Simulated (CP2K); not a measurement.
**CH3Cl3Si (methyltrichlorosilane) at BLYP-D3(BJ)/DZVP-MOLOPT-SR-GTH (core potential)**

What is the vertical ionisation energy of CH3Cl3Si (methyltrichlorosilane) at BLYP-D3(BJ)/DZVP-MOLOPT-SR-GTH (core potential)? 

The calculation is run with CP2K 2026.2.

## 1. The structure to begin with

The species is CH3Cl3Si (8 atoms), meant as a singlet with charge 0. As SMILES, `C[Si](Cl)(Cl)Cl`. The coordinates come from a PBE0-D4/def2-TZVP relaxation.

Bond lengths: C1–Si2 1.841 Å, Si2–Cl3 2.039 Å, Si2–Cl4 2.039 Å, Si2–Cl5 2.039 Å, C1–H6 1.092 Å, C1–H7 1.092 Å, C1–H8 1.092 Å. Some angles: C1–Si2–Cl3 110.7°, C1–Si2–Cl4 110.7°, C1–Si2–Cl5 110.6°, Cl3–Si2–Cl4 108.3°, Cl3–Si2–Cl5 108.3°, Cl4–Si2–Cl5 108.3°, Si2–C1–H6 110.0°, Si2–C1–H7 110.0°, Si2–C1–H8 110.0°, H6–C1–H7 109.0°.

## 2. A single-point energy at BLYP-D3(BJ)/DZVP-MOLOPT-SR-GTH (core potential)

calc.inp reads:

```
&FORCE_EVAL
  METHOD QS
  &DFT
    BASIS_SET_FILE_NAME BASIS_MOLOPT
    POTENTIAL_FILE_NAME GTH_POTENTIALS
    &QS
      METHOD GPW
      EPS_DEFAULT 1.0E-10
    &END QS
    &MGRID
      CUTOFF 400
      REL_CUTOFF 50
      NGRIDS 4
    &END MGRID
    &POISSON
      PERIODIC NONE
      POISSON_SOLVER MULTIPOLE
    &END POISSON
    &SCF
      SCF_GUESS ATOMIC
      EPS_SCF 1.0E-06
      MAX_SCF 80
      ADDED_MOS 3
      &DIAGONALIZATION
        ALGORITHM STANDARD
      &END DIAGONALIZATION
      &MIXING
        METHOD BROYDEN_MIXING
        ALPHA 0.4
        NBUFFER 4
      &END MIXING
    &END SCF
    &XC
      &XC_FUNCTIONAL BLYP
      &END XC_FUNCTIONAL
      &VDW_POTENTIAL
        POTENTIAL_TYPE PAIR_POTENTIAL
        &PAIR_POTENTIAL
          TYPE DFTD3(BJ)
          PARAMETER_FILE_NAME dftd3.dat
          REFERENCE_FUNCTIONAL BLYP
          R_CUTOFF 15
        &END PAIR_POTENTIAL
      &END VDW_POTENTIAL
    &END XC
    &PRINT
      &MOMENTS
        PERIODIC F
        REFERENCE COM
        MAX_MOMENT 1
      &END MOMENTS
      &MO ON
        ENERGIES T
        OCCUPATION_NUMBERS T
        NDIGITS 6
        &EACH
          QS_SCF 0
        &END EACH
        ADD_LAST NUMERIC
      &END MO
      &HIRSHFELD OFF
      &END HIRSHFELD
    &END PRINT
  &END DFT
  &SUBSYS
    &CELL
      ABC 11 10.6 11.1
      PERIODIC NONE
    &END CELL
    &COORD
      C      4.432200     4.591500     6.594800
      Si     5.730000     5.069000     5.380000
      Cl     7.521500     4.231100     5.875100
      Cl     5.227000     4.441600     3.506500
      Cl     5.962300     7.094100     5.334900
      H      4.316600     3.505900     6.609500
      H      4.712800     4.932200     7.593500
      H      3.478500     5.046300     6.319500
    &END COORD
    &KIND C
      BASIS_SET DZVP-MOLOPT-SR-GTH-q4
      POTENTIAL GTH-BLYP-q4
    &END KIND
    &KIND Si
      BASIS_SET DZVP-MOLOPT-SR-GTH-q4
      POTENTIAL GTH-BLYP-q4
    &END KIND
    &KIND Cl
      BASIS_SET DZVP-MOLOPT-SR-GTH-q7
      POTENTIAL GTH-BLYP-q7
    &END KIND
    &KIND H
      BASIS_SET DZVP-MOLOPT-SR-GTH-q1
      POTENTIAL GTH-BLYP-q1
    &END KIND
  &END SUBSYS
&END FORCE_EVAL
&GLOBAL
  PROJECT_NAME calc
  RUN_TYPE ENERGY
  PRINT_LEVEL MEDIUM
&END GLOBAL
```

Run with:

```sh
$ OMP_NUM_THREADS=1 cp2k.psmp -i calc.inp -o calc.out
```

Log:

```text
CP2K| version string:                                       CP2K version 2026.2
[...]
 GLOBAL| Method name                                                        CP2K
[...]
 GLOBAL| Run type                                                         ENERGY
[...]
 DFT| Spin restricted Kohn-Sham (RKS) calculation                            RKS
 DFT| Multiplicity                                                             1
[...]
 DFT| Charge                                                                   0
[...]
 FUNCTIONAL| BECKE88:
 FUNCTIONAL| LYP:
[...]
 QS| Method:                                                                 GPW
[...]
 QS| Density cutoff [a.u.]:                                                200.0
[...]
 QS| Relative density cutoff [a.u.]:                                        25.0
[...]
                             - Atoms:                                          8
[...]
                             - Spherical basis functions:                     80
[...]
 Number of electrons:                                                         32
[...]
     1 NoMix/Diag. 0.40E+00    1.2     1.30131053       -55.8964008948 -5.59E+01
[...]
    17 Broy./Diag. 0.40E+00    1.4     0.00000080       -56.3220425126 -4.64E-06
  *** SCF run converged in    17 steps ***
[...]
  Overlap energy of the core charge distribution:               0.00000087563247
  Self energy of the core charge distribution:               -128.98170675458434
  Core Hamiltonian energy:                                     31.35109470012965
  Hartree energy:                                              54.01381016323720
  Exchange-correlation energy:                                -12.68246476739564
  Dispersion energy:                                           -0.02277672966472
  Total energy:                                               -56.32204251264536
[...]
                     Mulliken Population Analysis
 #  Atom  Element  Kind  Atomic population                           Net charge
       1     C        1          4.324062                             -0.324062
       2     Si       2          3.579605                              0.420395
       3     Cl       3          7.110796                             -0.110796
       4     Cl       3          7.110555                             -0.110555
       5     Cl       3          7.109667                             -0.109667
       6     H        4          0.921911                              0.078089
       7     H        4          0.921731                              0.078269
       8     H        4          0.921675                              0.078325
 # Total charge                             32.000000                 -0.000000
[...]
  Dipole moment [Debye]
    X= -0.1290874E+01 Y= -0.4620597E+00 Z=  0.1204327E+01  Total=      1.8249000
 ENERGY| Total FORCE_EVAL ( QS ) energy [hartree]            -56.322042512645361
[...]
```

Run time: 26 s. Hardware: 1 thread of Arm Neoverse V1, shared host; peak memory 1.4 GiB.

## 3. The doublet cation at the same level

molecule.xyz reads:

```xyz
8

C     -0.728900    -0.279600     0.686100
Si     0.568900     0.197900    -0.528700
Cl     2.360400    -0.640000    -0.033600
Cl     0.065900    -0.429500    -2.402200
Cl     0.801200     2.223000    -0.573800
H     -0.844500    -1.365200     0.700800
H     -0.448300     0.061100     1.684800
H     -1.682600     0.175200     0.410800
```

molecule.inp reads:

```
&GLOBAL
  PROJECT_NAME molecule
  RUN_TYPE ENERGY
  PRINT_LEVEL MEDIUM
&END GLOBAL
&FORCE_EVAL
  METHOD QS
  &DFT
    BASIS_SET_FILE_NAME BASIS_MOLOPT
    POTENTIAL_FILE_NAME GTH_POTENTIALS
    CHARGE 1
    MULTIPLICITY 2
    SPIN_POLARIZED T
    &QS
      METHOD GPW
      EPS_DEFAULT 1.0E-10
    &END QS
    &MGRID
      CUTOFF 400
      REL_CUTOFF 50
      NGRIDS 4
    &END MGRID
    &POISSON
      PERIODIC NONE
      POISSON_SOLVER MULTIPOLE
    &END POISSON
    &SCF
      SCF_GUESS ATOMIC
      EPS_SCF 1.0E-06
      MAX_SCF 30
      &OT
        MINIMIZER DIIS
        PRECONDITIONER FULL_ALL
      &END OT
      &OUTER_SCF
        EPS_SCF 1.0E-06
        MAX_SCF 10
      &END OUTER_SCF
    &END SCF
    &XC
      &XC_FUNCTIONAL BLYP
      &END XC_FUNCTIONAL
      &VDW_POTENTIAL
        POTENTIAL_TYPE PAIR_POTENTIAL
        &PAIR_POTENTIAL
          TYPE DFTD3(BJ)
          PARAMETER_FILE_NAME dftd3.dat
          REFERENCE_FUNCTIONAL BLYP
          R_CUTOFF 15
        &END PAIR_POTENTIAL
      &END VDW_POTENTIAL
    &END XC
    &PRINT
      &MOMENTS
        PERIODIC F
        REFERENCE COM
        MAX_MOMENT 1
      &END MOMENTS
      &MO_CUBES
        NLUMO 1
        NHOMO -1
        WRITE_CUBE F
      &END MO_CUBES
      &HIRSHFELD OFF
      &END HIRSHFELD
    &END PRINT
  &END DFT
  &SUBSYS
    &CELL
      ABC 11 10.6 11.1
      PERIODIC NONE
    &END CELL
    &TOPOLOGY
      COORD_FILE_NAME molecule.xyz
      COORD_FILE_FORMAT XYZ
      &CENTER_COORDINATES
      &END CENTER_COORDINATES
    &END TOPOLOGY
    &KIND C
      BASIS_SET DZVP-MOLOPT-SR-GTH-q4
      POTENTIAL GTH-BLYP-q4
    &END KIND
    &KIND Si
      BASIS_SET DZVP-MOLOPT-SR-GTH-q4
      POTENTIAL GTH-BLYP-q4
    &END KIND
    &KIND Cl
      BASIS_SET DZVP-MOLOPT-SR-GTH-q7
      POTENTIAL GTH-BLYP-q7
    &END KIND
    &KIND H
      BASIS_SET DZVP-MOLOPT-SR-GTH-q1
      POTENTIAL GTH-BLYP-q1
    &END KIND
  &END SUBSYS
&END FORCE_EVAL
```

Run with:

```sh
$ OMP_NUM_THREADS=1 cp2k.psmp molecule.inp > molecule.out
```

Log, shortened:

```text
CP2K| version string:                                       CP2K version 2026.2
[...]
 GLOBAL| Method name                                                        CP2K
[...]
 GLOBAL| Run type                                                         ENERGY
[...]
 DFT| Spin unrestricted (spin-polarized) Kohn-Sham calculation               UKS
 DFT| Multiplicity                                                             2
[...]
 DFT| Charge                                                                   1
[...]
 FUNCTIONAL| BECKE88:
 FUNCTIONAL| LYP:
[...]
 QS| Method:                                                                 GPW
[...]
 QS| Density cutoff [a.u.]:                                                200.0
[...]
 QS| Relative density cutoff [a.u.]:                                        25.0
[...]
                             - Atoms:                                          8
[...]
                             - Spherical basis functions:                     80
[...]
 Number of electrons:                                                         16
[...]
     1 OT DIIS     0.15E+00    2.3     0.08809953       -53.5770614441 -5.36E+01
[...]
    17 OT DIIS     0.15E+00    2.6     0.00000061       -55.9410151663 -3.96E-09
  *** SCF run converged in    17 steps ***
[...]
  Overlap energy of the core charge distribution:               0.00000087563247
  Self energy of the core charge distribution:               -128.98170675458434
  Core Hamiltonian energy:                                     30.97255411322644
  Hartree energy:                                              54.42436222677095
  Exchange-correlation energy:                                -12.33344889770166
  Dispersion energy:                                           -0.02277672966472
  Total energy:                                               -55.94101516632085
[...]
                     Mulliken Population Analysis
 #  Atom  Element  Kind  Atomic population (alpha,beta) Net charge  Spin moment
       1     C        1         2.159611     2.088582    -0.248193     0.071029
       2     Si       2         1.762305     1.797963     0.439732    -0.035658
       3     Cl       3         3.575880     3.257353     0.166767     0.318527
[...]
  Dipole moment [Debye]
    X= -0.1360746E+01 Y= -0.4798964E+00 Z=  0.1265569E+01  Total=      1.9192701
[...]
 HOMO - LUMO gap [eV] :    0.032049
 ENERGY| Total FORCE_EVAL ( QS ) energy [hartree]            -55.941015166320845
[...]
```

Run time: 2.1 min. Hardware: 1 thread of Arm Neoverse V1, shared host; peak memory 1.2 GiB.

## 4. What came out

At BLYP-D3(BJ)/DZVP-MOLOPT-SR-GTH (core potential):

```
                                          quantity          value
                    singlet CH3Cl3Si: total energy   -56.32204 Eh
                   singlet CH3Cl3Si: dipole moment         1.82 D
                     singlet CH3Cl3Si: HOMO energy       -7.44 eV
                     singlet CH3Cl3Si: LUMO energy       -0.61 eV
                   singlet CH3Cl3Si: HOMO–LUMO gap        6.83 eV
               singlet CH3Cl3Si: dispersion energy  -59.80 kJ/mol
                      doublet cation: total energy   -55.94102 Eh
doublet cation: HOMO energy (highest over α and β)      -13.26 eV
 doublet cation: LUMO energy (lowest over α and β)      -13.23 eV
                 doublet cation: dispersion energy  -59.80 kJ/mol
                              doublet cation: ⟨S²⟩          0.752
vertical ionisation energy (to the doublet cation)      10.368 eV
```

What this shows: The vertical ionisation energy comes to 10.37 eV (1000 kJ/mol). −ε(HOMO) before ionisation, 7.44 eV, is 2.93 eV below this ionisation energy.
